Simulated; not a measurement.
**Ga3Se: one candidate structure**

Aim: relax Ga3Se from this start, TiAl3 (D0_22) type (I4/mmm, No. 139), and see where it ends.

Method: DFT PBE, scalar-relativistic, plane waves, PAW.

1 further run of the same task is left out (it didn't finish).

### 1 The system as given

The structure is tetragonal, space group I4/mmm (No. 139). Conventional cell: a = 4.277 Å, b = 4.277 Å, c = 9.553 Å, α = 90.00°, β = 90.00°, γ = 90.00°. Ga (site symmetry 4/mmm) is surrounded by 4 Se at 3.02 Å and 8 Ga at 3.21 Å. Around Ga (site symmetry -4m2) lie 8 Ga at 3.02 to 3.21 Å and 4 Se at 3.21 Å. Se (site symmetry 4/mmm) is surrounded by 12 Ga at 3.02 to 3.21 Å.

Structure file:

```cif
data_structure
_symmetry_space_group_name_H-M 'I4/mmm'
_symmetry_Int_Tables_number 139
_cell_length_a 4.2766
_cell_length_b 4.2766
_cell_length_c 9.5528
_cell_angle_alpha 90.000
_cell_angle_beta 90.000
_cell_angle_gamma 90.000
_cell_volume 174.71
loop_
_atom_site_label
_atom_site_type_symbol
_atom_site_symmetry_multiplicity
_atom_site_Wyckoff_symbol
_atom_site_fract_x
_atom_site_fract_y
_atom_site_fract_z
_atom_site_occupancy
Ga1 Ga 2 b 0.50000 0.50000 0.00000 1
Ga2 Ga 4 d 0.50000 0.00000 0.25000 1
Se1 Se 2 a 0.00000 0.00000 0.00000 1
```

### 2 Probe: one point at the start

input.yaml reads:

```yaml
crystal:
  lattice:
    - [-2.1382827415, 2.1382827415, 4.7764237862]
    - [2.1382827415, -2.1382827415, 4.7764237862]
    - [2.1382827415, 2.1382827415, -4.7764237862]
  atoms:
    - { symbol: Ga, position: [0.5, 0.5, 0.0] }
    - { symbol: Ga, position: [0.25, 0.75, 0.5] }
    - { symbol: Ga, position: [0.75, 0.25, 0.5] }
    - { symbol: Se, position: [0.0, 0.0, 0.0] }
basis:
  ecutwfc: 420
kpoints:
  mp_grid: { grid: [6, 6, 6] }
hamiltonian:
  xc: pbe
scf:
  occupations: { method: gaussian, width: 0.1 }
  lower_state_search: "off"
output:
  forces: true
  stress: true
  eigenvalues: true
```

Started as:

```sh
$ dft run input.yaml --threads 1 --pin off --max-ram 2560MiB --backend cpu --events-out ev --progress --plain --runs-dir out
```

Output (excerpt; [...] marks lines left out):

```text
[...]
SCF converged after 7 iterations
Free energy (F): -16818.324493 eV
[...]
E sigma→0 (E₀):  -16818.322732 eV
Entropy (-TS):   -0.003523 eV (-0.881 meV/atom)
Fermi energy:    8.558664 eV
[...]
--- Forces (eV/Å), atoms counted from 1 ---
  atom   1  Ga     0.00000000     0.00000000     0.00000000
  atom   2  Ga    -0.00000000    -0.00000000     0.00000000
  atom   3  Ga     0.00000000     0.00000000     0.00000000
  atom   4  Se     0.00000000     0.00000000     0.00000000
[...]
--- Stress (GPa, compression-positive) ---
       -1.764523       0.000000      -0.000000
        0.000000      -1.764523      -0.000000
        0.000000      -0.000000      -0.184888
  P = ⅓ Tr σ = -1.2380 GPa (-12.380 kbar)
--- Band table (eV; the first three rows and the last of 30) ---
[...]
```

It took 5.3 s on 1 thread of Arm Neoverse V2, shared host; peak memory 0.39 GiB.

The probe gives pressure -1.2 GPa, largest force 0.00 eV/Å, gap on this mesh none (metal). The gap decides the next run's mesh: 16×16×16 points.

### 3 Full relaxation

Edit input.yaml of step 2 so:

```diff
@@ -13,3 +13,3 @@
 kpoints:
-  mp_grid: { grid: [6, 6, 6] }
+  mp_grid: { grid: [16, 16, 16] }
 hamiltonian:
@@ -18,3 +18,2 @@
   occupations: { method: gaussian, width: 0.1 }
-  lower_state_search: "off"
 output:
@@ -23 +22,6 @@
   eigenvalues: true
+relax:
+  adjacent_minimum: "off"
+  f_tol: 0.01
+  max_steps: 80
+  cell: { stress_tol: 0.05 }
```

Started as:

```sh
$ dft run input.yaml --threads 1 --pin off --max-ram 2560MiB --backend cpu --events-out ev --progress --plain --runs-dir out
```

Output:

```text
Warning: RAYON_NUM_THREADS=1 ignored (pool sized by the plan → 1); use --threads N
Engine: dft, aarch64-unknown-linux-gnu
Pseudopotentials: kind: paw
Pseudopotential: Ga, paw, valence charge 13, recommended cutoff 420 eV (normal), Ga.paw
Pseudopotential: Se, paw, valence charge 16, recommended cutoff 420 eV (normal), Se.paw
Functional definition: PBE
  parameter kappa = 0.804
  parameter beta = 0.06672455060314922
  exchange = pbe_x(kappa = kappa, mu = beta*pi^2/3)
  correlation = pbe_c(beta = beta)
Crystal: 4 atoms, lattice volume = 87.356 Å³
Basis set: ecut = 420 eV, 1735 PW (Γ), exchange–correlation on 80×80×80 points (8 copies of the dense FFT grid, shifted against one another)
Bands: 33, of which v1, the nominal top of the filled ones, is band 28 counted from 1 (27 counted from 0)
Symmetry: 16 space group operations
Space group: I4/mmm (ITA 139), of the structure as read, at distance tolerance 4.4e-5 Å
k-points: 349 of 4096
Non-local potential: Ga, projectors of the file, l = 0: 2, l = 1: 2, l = 2: 3, l = 3: 1
Non-local potential: Se, projectors of the file, l = 0: 2, l = 1: 2, l = 2: 3, l = 3: 1
PAW form: soft (Blöchl's): semilocal exchange-correlation on the pseudo side does not see the compensation charge
PAW one-centre angular grid: Ga, 590 points (default); XC on 64 Gauss nodes
PAW one-centre angular grid: Se, 590 points (default); XC on 64 Gauss nodes
Initial density: superposition of atomic densities (neutral atoms: chi_scale 0, normalization atom), corrected by the library's trained network
Initial wavefunctions: pseudopotential atomic-orbital guess
Functional: x = pbe(κ = 0.804, μ = 0.2195149727645171), c = pbe(β = 0.06672455060314922)
SCF iter   1: F=—  HF=-16818.326729 eV  |F-HF|=—  |Δ(HF+E_count)|=         —  Δρ=1.84e-3  dr2=5.16e-3  ethr=1.77e-3  ⟨swp⟩=6.1  Hψ=43465  notcnv=0
preconditioner: auto → Kerker (q_TF=auto, 2.526 Å⁻¹)  [metal: Δε(μ)=0.006 eV  Ē_g=14.358 eV  σ=0.100 eV  W_gap=0.03  n_scr=30 (ndim 8)  ℏωp=26.7 eV  f_vac=0.000  D(μ)=0.90/eV (n_scr^D=2)]
SCF iter   2: F=—  HF=-16818.324801 eV  |F-HF|=—  |Δ(HF+E_count)|=   1.93e-3  Δρ=1.09e-3  dr2=1.92e-3  ethr=9.38e-6  ⟨swp⟩=2.3  Hψ=23572  notcnv=0
SCF iter   3: F=—  HF=-16818.324565 eV  |F-HF|=—  |Δ(HF+E_count)|=   2.36e-4  Δρ=5.35e-4  dr2=4.11e-4  ethr=3.49e-6  ⟨swp⟩=2.0  Hψ=20647  notcnv=0
SCF iter   4: F=—  HF=-16818.324360 eV  |F-HF|=—  |Δ(HF+E_count)|=   2.05e-4  Δρ=1.78e-4  dr2=5.95e-5  ethr=7.47e-7  ⟨swp⟩=2.0  Hψ=18987  notcnv=0
SCF iter   5: F=—  HF=-16818.324343 eV  |F-HF|=—  |Δ(HF+E_count)|=   1.71e-5  Δρ=7.32e-5  dr2=1.17e-5  ethr=1.08e-7  ⟨swp⟩=2.0  Hψ=20742  notcnv=0
SCF iter   6: F=—  HF=-16818.324341 eV  |F-HF|=—  |Δ(HF+E_count)|=   2.60e-6  Δρ=3.55e-5  dr2=1.65e-6  ethr=2.13e-8  ⟨swp⟩=2.0  Hψ=20744  notcnv=0
SCF iter   7: F=—  HF=-16818.324340 eV  |F-HF|=—  |Δ(HF+E_count)|=   4.48e-7  Δρ=1.33e-5  dr2=2.58e-7  ethr=2.99e-9  ⟨swp⟩=2.0  Hψ=20742  notcnv=0
SCF iter   8: F=—  HF=-16818.324340 eV  |F-HF|=—  |Δ(HF+E_count)|=   4.90e-8  Δρ=7.56e-6  dr2=4.15e-8  ethr=1.82e-10  ⟨swp⟩=7.5  Hψ=47203  notcnv=0
SCF iter   9: F=-16818.324340 eV  HF=-16818.324340 eV  |F-HF|=2.15e-9  |Δ(HF+E_count)|=   4.43e-8  Δρ=2.67e-6  dr2=4.87e-9  ethr=7.55e-11  ⟨swp⟩=4.2  Hψ=42156  notcnv=0
SCF 1 converged in 9 iterations: F = -16818.324340 eV  dr2 = 4.87e-9
relax step   1: F+E_penalty+E_count = -16818.32433999 eV  Δ(F+E_penalty+E_count) = +0.000e0 eV  max|allowed force component| = 9.758e-19 eV/Å  Δτ_max = 0.0000 Å  P = -1.366 GPa  Ω = 87.356 Å³  (9 SCF iters, dr2 threshold 1.00e-7 eV, accepted)
Crystal: 4 atoms, lattice volume = 84.570 Å³
Basis set: ecut = 420 eV, 1645 PW (Γ), exchange–correlation on 80×80×80 points (8 copies of the dense FFT grid, shifted against one another)
Initial density: handed on by an earlier stage of this run
Initial wavefunctions: those handed on with the density
iter 1 solved again at ethr=1.93e-5 eV; its pass at ethr=3.10e-3 eV (dr2=1.06e-2 eV) is discarded
SCF iter   1: F=—  HF=-16818.354902 eV  |F-HF|=—  |Δ(HF+E_count)|=         —  Δρ=2.18e-3  dr2=1.06e-2  ethr=1.93e-5  ⟨swp⟩=1.1  Hψ=56453  notcnv=0
preconditioner: auto → Kerker (q_TF=auto, 2.540 Å⁻¹)  [metal: Δε(μ)=0.011 eV  Ē_g=14.476 eV  σ=0.100 eV  W_gap=0.06  n_scr=30 (ndim 8)  ℏωp=27.1 eV  f_vac=0.000  D(μ)=0.92/eV (n_scr^D=2)]
SCF iter   2: F=—  HF=-16818.353082 eV  |F-HF|=—  |Δ(HF+E_count)|=   1.82e-3  Δρ=1.11e-3  dr2=3.09e-3  ethr=1.92e-5  ⟨swp⟩=1.6  Hψ=11788  notcnv=0
SCF iter   3: F=—  HF=-16818.352354 eV  |F-HF|=—  |Δ(HF+E_count)|=   7.29e-4  Δρ=3.93e-4  dr2=3.49e-4  ethr=5.61e-6  ⟨swp⟩=2.0  Hψ=20343  notcnv=0
SCF iter   4: F=—  HF=-16818.352253 eV  |F-HF|=—  |Δ(HF+E_count)|=   1.01e-4  Δρ=2.28e-4  dr2=7.16e-5  ethr=6.35e-7  ⟨swp⟩=2.0  Hψ=21098  notcnv=0
SCF iter   5: F=—  HF=-16818.352236 eV  |F-HF|=—  |Δ(HF+E_count)|=   1.67e-5  Δρ=5.72e-5  dr2=3.91e-6  ethr=1.30e-7  ⟨swp⟩=2.0  Hψ=13754  notcnv=0
SCF iter   6: F=—  HF=-16818.352236 eV  |F-HF|=—  |Δ(HF+E_count)|=   3.04e-7  Δρ=2.60e-5  dr2=4.94e-7  ethr=7.12e-9  ⟨swp⟩=2.0  Hψ=21121  notcnv=0
SCF iter   7: F=-16818.352235 eV  HF=-16818.352235 eV  |F-HF|=2.92e-8  |Δ(HF+E_count)|=   4.64e-7  Δρ=1.04e-5  dr2=1.02e-7  ethr=7.27e-10  ⟨swp⟩=5.6  Hψ=49201  notcnv=0
SCF 2 converged in 7 iterations: F = -16818.352235 eV  dr2 = 1.02e-7
relax step   2: F+E_penalty+E_count = -16818.35223529 eV  Δ(F+E_penalty+E_count) = -2.790e-2 eV  max|allowed force component| = 6.072e-18 eV/Å  Δτ_max = 0.0000 Å  P = -0.243 GPa  Ω = 84.570 Å³  energy of the carried Pulay correction = +5.102e-4 eV  (7 SCF iters, dr2 threshold 4.00e-7 eV, accepted)
Crystal: 4 atoms, lattice volume = 83.256 Å³
Basis set: ecut = 420 eV, 1661 PW (Γ), exchange–correlation on 80×80×80 points (8 copies of the dense FFT grid, shifted against one another)
iter 1 solved again at ethr=8.17e-6 eV; its pass at ethr=3.10e-3 eV (dr2=4.49e-3 eV) is discarded
SCF iter   1: F=—  HF=-16818.364408 eV  |F-HF|=—  |Δ(HF+E_count)|=         —  Δρ=1.80e-3  dr2=4.50e-3  ethr=8.17e-6  ⟨swp⟩=2.0  Hψ=66996  notcnv=0
preconditioner: auto → Kerker (q_TF=auto, 2.546 Å⁻¹)  [metal: Δε(μ)=0.012 eV  Ē_g=14.533 eV  σ=0.100 eV  W_gap=0.07  n_scr=30 (ndim 8)  ℏωp=27.3 eV  f_vac=0.000  D(μ)=0.85/eV (n_scr^D=2)]
SCF iter   2: F=—  HF=-16818.363775 eV  |F-HF|=—  |Δ(HF+E_count)|=   6.33e-4  Δρ=1.13e-3  dr2=1.88e-3  ethr=8.17e-6  ⟨swp⟩=1.0  Hψ=11517  notcnv=0
SCF iter   3: F=—  HF=-16818.363398 eV  |F-HF|=—  |Δ(HF+E_count)|=   3.76e-4  Δρ=2.51e-4  dr2=8.61e-5  ethr=3.41e-6  ⟨swp⟩=2.0  Hψ=13436  notcnv=0
SCF iter   4: F=—  HF=-16818.363381 eV  |F-HF|=—  |Δ(HF+E_count)|=   1.70e-5  Δρ=1.45e-4  dr2=2.29e-5  ethr=1.57e-7  ⟨swp⟩=2.0  Hψ=21025  notcnv=0
SCF iter   5: F=—  HF=-16818.363378 eV  |F-HF|=—  |Δ(HF+E_count)|=   3.48e-6  Δρ=5.73e-5  dr2=2.63e-6  ethr=4.17e-8  ⟨swp⟩=2.0  Hψ=19367  notcnv=0
SCF iter   6: F=—  HF=-16818.363376 eV  |F-HF|=—  |Δ(HF+E_count)|=   1.74e-6  Δρ=2.77e-5  dr2=1.06e-6  ethr=4.78e-9  ⟨swp⟩=2.1  Hψ=19979  notcnv=0
SCF iter   7: F=-16818.363376 eV  HF=-16818.363376 eV  |F-HF|=7.43e-8  |Δ(HF+E_count)|=   1.34e-7  Δρ=1.18e-5  dr2=1.56e-7  ethr=7.27e-10  ⟨swp⟩=3.3  Hψ=52284  notcnv=0
the search or the solves at the SCF's close seem to have found levels that the self-consistency loop had missed (the run counts 1). By its estimate they hold under 1e-12 electrons; where the run keeps them, the occupations were computed again with them
SCF 3 converged in 7 iterations: F = -16818.363376 eV  dr2 = 1.56e-7
relax step   3: F+E_penalty+E_count = -16818.36337598 eV  Δ(F+E_penalty+E_count) = -1.114e-2 eV  max|allowed force component| = 7.100e-30 eV/Å  Δτ_max = 0.0000 Å  P = +0.296 GPa  Ω = 83.256 Å³  energy of the carried Pulay correction = +7.597e-4 eV  (7 SCF iters, dr2 threshold 4.00e-7 eV, accepted)
Crystal: 4 atoms, lattice volume = 83.834 Å³
iter 1 solved again at ethr=8.98e-7 eV; its pass at ethr=3.10e-3 eV (dr2=4.94e-4 eV) is discarded
SCF iter   1: F=—  HF=-16818.363954 eV  |F-HF|=—  |Δ(HF+E_count)|=         —  Δρ=4.41e-4  dr2=4.99e-4  ethr=8.98e-7  ⟨swp⟩=2.0  Hψ=54202  notcnv=0
preconditioner: auto → Kerker (q_TF=auto, 2.543 Å⁻¹)  [metal: Δε(μ)=0.001 eV  Ē_g=14.508 eV  σ=0.100 eV  W_gap=0.01  n_scr=30 (ndim 8)  ℏωp=27.2 eV  f_vac=0.000  D(μ)=0.84/eV (n_scr^D=2)]
SCF iter   2: F=—  HF=-16818.363866 eV  |F-HF|=—  |Δ(HF+E_count)|=   8.82e-5  Δρ=2.21e-4  dr2=1.58e-4  ethr=8.98e-7  ⟨swp⟩=1.6  Hψ=11795  notcnv=0
SCF iter   3: F=—  HF=-16818.363828 eV  |F-HF|=—  |Δ(HF+E_count)|=   3.82e-5  Δρ=8.08e-5  dr2=1.25e-5  ethr=2.87e-7  ⟨swp⟩=2.0  Hψ=19538  notcnv=0
SCF iter   4: F=—  HF=-16818.363824 eV  |F-HF|=—  |Δ(HF+E_count)|=   3.18e-6  Δρ=4.89e-5  dr2=3.22e-6  ethr=2.26e-8  ⟨swp⟩=2.0  Hψ=20586  notcnv=0
SCF iter   5: F=—  HF=-16818.363824 eV  |F-HF|=—  |Δ(HF+E_count)|=   6.36e-7  Δρ=2.04e-5  dr2=4.89e-7  ethr=5.86e-9  ⟨swp⟩=2.0  Hψ=19265  notcnv=0
SCF iter   6: F=-16818.363823 eV  HF=-16818.363823 eV  |F-HF|=3.99e-8  |Δ(HF+E_count)|=   3.30e-7  Δρ=1.04e-5  dr2=8.02e-8  ethr=5.67e-10  ⟨swp⟩=6.1  Hψ=54625  notcnv=0
SCF 4 converged in 6 iterations: F = -16818.363823 eV  dr2 = 8.02e-8
relax step   4: F+E_penalty+E_count = -16818.36382341 eV  Δ(F+E_penalty+E_count) = -4.474e-4 eV  max|allowed force component| = 1.301e-18 eV/Å  Δτ_max = 0.0000 Å  P = -0.000 GPa  Ω = 83.834 Å³  energy of the carried Pulay correction = +6.516e-4 eV  (6 SCF iters, dr2 threshold 3.12e-7 eV, accepted)
Initial wavefunctions: pseudopotential atomic-orbital guess (no wavefunctions were taken with the density)
iter 1 solved again at ethr=2.27e-8 eV; its pass at ethr=3.10e-3 eV (dr2=1.25e-5 eV) is discarded
SCF iter   1: F=—  HF=-16818.361618 eV  |F-HF|=—  |Δ(HF+E_count)|=         —  Δρ=4.84e-4  dr2=4.99e-6  ethr=2.27e-8  ⟨swp⟩=3.0  Hψ=73211  notcnv=0
preconditioner: auto → Kerker (q_TF=auto, 2.543 Å⁻¹)  [metal: Δε(μ)=0.005 eV  Ē_g=14.511 eV  σ=0.100 eV  W_gap=0.03  n_scr=30 (ndim 8)  ℏωp=27.2 eV  f_vac=0.000  D(μ)=0.84/eV (n_scr^D=2)]
SCF iter   2: F=—  HF=-16818.362682 eV  |F-HF|=—  |Δ(HF+E_count)|=   1.06e-3  Δρ=2.50e-4  dr2=2.32e-6  ethr=9.07e-9  ⟨swp⟩=2.0  Hψ=19290  notcnv=0
SCF iter   3: F=—  HF=-16818.363023 eV  |F-HF|=—  |Δ(HF+E_count)|=   3.41e-4  Δρ=5.76e-5  dr2=1.11e-7  ethr=4.21e-9  ⟨swp⟩=2.0  Hψ=18532  notcnv=0
SCF iter   4: F=—  HF=-16818.363042 eV  |F-HF|=—  |Δ(HF+E_count)|=   1.90e-5  Δρ=8.49e-6  dr2=2.64e-8  ethr=2.01e-10  ⟨swp⟩=2.0  Hψ=19366  notcnv=0
SCF iter   5: F=—  HF=-16818.363042 eV  |F-HF|=—  |Δ(HF+E_count)|=   3.14e-7  Δρ=2.14e-6  dr2=5.16e-9  ethr=4.79e-11  ⟨swp⟩=2.0  Hψ=21033  notcnv=0
SCF iter   6: F=—  HF=-16818.363042 eV  |F-HF|=—  |Δ(HF+E_count)|=   1.16e-8  Δρ=1.75e-6  dr2=1.23e-9  ethr=9.39e-12  ⟨swp⟩=2.0  Hψ=21032  notcnv=0
SCF iter   7: F=—  HF=-16818.363042 eV  |F-HF|=—  |Δ(HF+E_count)|=   1.23e-8  Δρ=2.63e-7  dr2=9.74e-11  ethr=2.24e-12  ⟨swp⟩=3.0  Hψ=21570  notcnv=0
SCF iter   8: F=-16818.363042 eV  HF=-16818.363042 eV  |F-HF|=1.82e-11  |Δ(HF+E_count)|=  3.64e-12  Δρ=1.25e-7  dr2=1.89e-11  ethr=1.00e-12  ⟨swp⟩=4.2  Hψ=41827  notcnv=0
SCF 5 converged in 8 iterations: F = -16818.363042 eV  dr2 = 1.89e-11
relax step   5: F+E_penalty+E_count = -16818.36304231 eV  Δ(F+E_penalty+E_count) = +7.811e-4 eV  max|allowed force component| = 1.134e-30 eV/Å  Δτ_max = 0.0000 Å  P = +0.003 GPa  Ω = 83.834 Å³  stress off target by 1.54e-2 GPa  SCF on the basis re-selected at this cell (its energy is not comparable with the rows above)  (8 SCF iters)
basis re-selected at this cell: Δ(F+E_penalty+E_count) = +7.811e-4 eV, ΔP = +0.003 GPa vs the last step (what re-selecting the basis moved, of the pressure what is left beyond the Pulay correction that the steps carried, after the strain that the cell walked since its last selection, with what the two solves' SCF thresholds leave and, on support functions, any second-order correction that the steps lacked; it is no measure of the basis error at this ecutwfc). This SCF's stress stands 1.54e-2 GPa from its target on what of the cell is left free (relax.cell.stress_tol is 5.00e-2 GPa) and its largest allowed force component is 1.13e-30 eV/Å (relax.f_tol is 1.00e-2 eV/Å): within both
SCF converged after 8 iterations
Free energy (F): -16818.363042 eV
Harris-Foulkes:  -16818.363042 eV  (|F-HF|=1.82e-11)
Internal energy: -16818.358839 eV  (E = F + TS)
E sigma→0 (E₀):  -16818.360941 eV
Entropy (-TS):   -0.004203 eV (-1.051 meV/atom)
Fermi energy:    8.923941 eV
--- Per-component energies (eV) ---
  E_band       = -502.645550
  E_kinetic    = 459.135316
  E_local      = -7728.836642  (includes V_loc(G=0)·N_el)
  E_nonlocal   = 669.207177
  E_hartree    = 3680.784323
  E_xc         = -311.935916
  E_vxc        = -271.539154  (∫ρ·V_xc dr)
  E_paw        = -7864.357832  (= ΣΔE_a)
  E_vpaw       = -992.179855  (= ΣTr[D̂ρ^β])
  E_aug_tail   = -0.001003  (compensation charges beyond the density's cutoff)
  E_ewald      = -5722.354261
  E_smearing   = -0.004203  (= −TS)
  E_closure    = -0.000000  (closes the sum)
  Σ components = -16818.363042   (vs F -16818.363042, Δ=0.00e0)
--- Forces (eV/Å), atoms counted from 1 ---
  atom   1  Ga     0.00000000     0.00000000     0.00000000
  atom   2  Ga     0.00000000     0.00000000     0.00000000
  atom   3  Ga     0.00000000     0.00000000     0.00000000
  atom   4  Se     0.00000000    -0.00000000     0.00000000
  max |Σ_I F_I| component: 1.77e-30 eV/Å
--- Stress (GPa, compression-positive) ---
       -0.003651      -0.000000       0.000000
       -0.000000      -0.003651       0.000000
        0.000000      -0.000000       0.015432
  P = ⅓ Tr σ = 0.0027 GPa (0.027 kbar)
--- Band table (eV; the first three rows and the last of 349) ---
  k-point 0: bands = ["-38.7355", "-38.7350", "-38.7235", "-38.7235", "-38.7202", "-6.0662", "-5.9994", "-5.9823", "-5.9298", "-5.9298", "-5.8443", "-5.8443", "-5.8241", "-5.7656", "-5.7233", "-5.7044", "-5.6947", "-5.6777", "-5.6753", "-5.6753", "-4.5117", "1.3333", "4.5276", "5.7750", "6.3324", "6.3324", "7.9078", "8.9922", "8.9922", "9.7499", "11.1009", "14.0555", "14.0555"]
  k-point 1: bands = ["-38.7355", "-38.7350", "-38.7235", "-38.7235", "-38.7202", "-6.0599", "-5.9951", "-5.9774", "-5.9323", "-5.9259", "-5.8480", "-5.8439", "-5.8267", "-5.7685", "-5.7192", "-5.7035", "-5.6957", "-5.6891", "-5.6766", "-5.6724", "-4.4793", "1.3315", "4.5863", "5.3431", "6.1857", "6.9515", "7.2824", "8.4052", "9.7627", "10.3887", "11.2858", "13.2386", "14.1716"]
  k-point 2: bands = ["-38.7355", "-38.7350", "-38.7235", "-38.7235", "-38.7202", "-6.0448", "-5.9811", "-5.9633", "-5.9389", "-5.9147", "-5.8589", "-5.8440", "-5.8340", "-5.7771", "-5.7137", "-5.7110", "-5.7009", "-5.6980", "-5.6797", "-5.6707", "-4.3823", "1.3271", "4.7535", "4.9410", "5.8198", "6.4463", "7.6544", "7.8649", "11.0317", "11.2624", "11.7437", "11.7974", "14.5282"]
  k-point 348: bands = ["-38.7355", "-38.7350", "-38.7235", "-38.7235", "-38.7202", "-6.0644", "-6.0080", "-5.9773", "-5.9519", "-5.9519", "-5.8510", "-5.8321", "-5.8321", "-5.7636", "-5.7146", "-5.6964", "-5.6825", "-5.6777", "-5.6603", "-5.6603", "-4.2512", "0.0334", "4.2302", "5.7664", "5.7664", "7.4623", "8.6117", "10.5148", "10.5148", "11.8666", "13.1888", "13.6810", "15.1728"]
--- Relaxed structure (4 steps of the walk, 4 accepted, 1 SCFs on fresh bases) ---
  F+E_penalty+E_count = -16818.36304231 eV   max|allowed force component| = 1.134e-30 eV/Å   (the final SCF, on the basis selected at the relaxed cell)
  cell:  # Å, volume = 83.8344 Å³
    - [-2.063396052652548, 2.063396052652548, 4.922627787276438]
    - [2.063396052652548, -2.063396052652548, 4.922627787276438]
    - [2.063396052652548, 2.063396052652548, -4.922627787276438]
  atoms:
    - { symbol: Ga, position: [0.5, 0.5, -5.885426381937641e-35] }
    - { symbol: Ga, position: [0.24999999999999994, 0.7500000000000001, 0.5000000000000001] }
    - { symbol: Ga, position: [0.7500000000000001, 0.24999999999999994, 0.5000000000000001] }
    - { symbol: Se, position: [-3.134782588564994e-36, -1.05232554824578e-35, -1.1610457404688694e-35] }
```

Wall time 5.5 min (1 thread of Arm Neoverse V2, shared host); peak memory 0.94 GiB.

The steps of the relaxation:

| step | E - E(step 1) (eV/cell) | largest force component (eV/Å) | pressure (GPa) | volume (Å³) |
| --- | --- | --- | --- | --- |
| 1 | 0.0000 | 0.0000 | -1.37 | 87.36 |
| 2 | -0.0279 | 0.0000 | -0.24 | 84.57 |
| 3 | -0.0390 | 0.0000 | 0.30 | 83.26 |
| 4 | -0.0395 | 0.0000 | 0.00 | 83.83 |
| 5 | -0.0387 | 0.0000 | 0.00 | 83.83 |

Step 1 is the start. Step 5 repeats the geometry before it on a plane-wave basis chosen anew for that cell, so its energy need not be comparable with the rows above.

Lengths and angles in the start's conventional setting:

|  | before | after | change |
| --- | --- | --- | --- |
| a (Å) | 4.277 | 4.127 | -3.5 % |
| b (Å) | 4.277 | 4.127 | -3.5 % |
| c (Å) | 9.553 | 9.845 | +3.1 % |
| volume (Å³/atom) | 21.84 | 20.96 | -4.0 % |
| shortest distance (Å) | 3.024 | 2.918 | -3.5 % |
| space group (0.01 Å) | I4/mmm | I4/mmm | same |

Forces and stress were held to the start's 16 operations: a distortion of lower symmetry was not tested.

### 4 Results

Formation energies count from the elements, computed with the same settings in runs not shown here.

```
                          quantity                                                                      value
               cell (conventional)  a = 4.127 Å, b = 4.127 Å, c = 9.845 Å, α = 90.00°, β = 90.00°, γ = 90.00°
                       space group                                                           I4/mmm (No. 139)
                            volume                                                              20.96 Å³/atom
                   gap on the mesh                                                               none (metal)
formation energy from the elements                                                             -0.055 eV/atom
```

What this shows: The space group stayed I4/mmm, and from the first guess the volume went from 21.84 to 20.96 Å³/atom. With -0.06 eV/atom it lies under the elements, which doesn't yet make it stable against other compounds of them. The final runs have no spin polarisation, so no magnetic state was tried and one may lie lower.
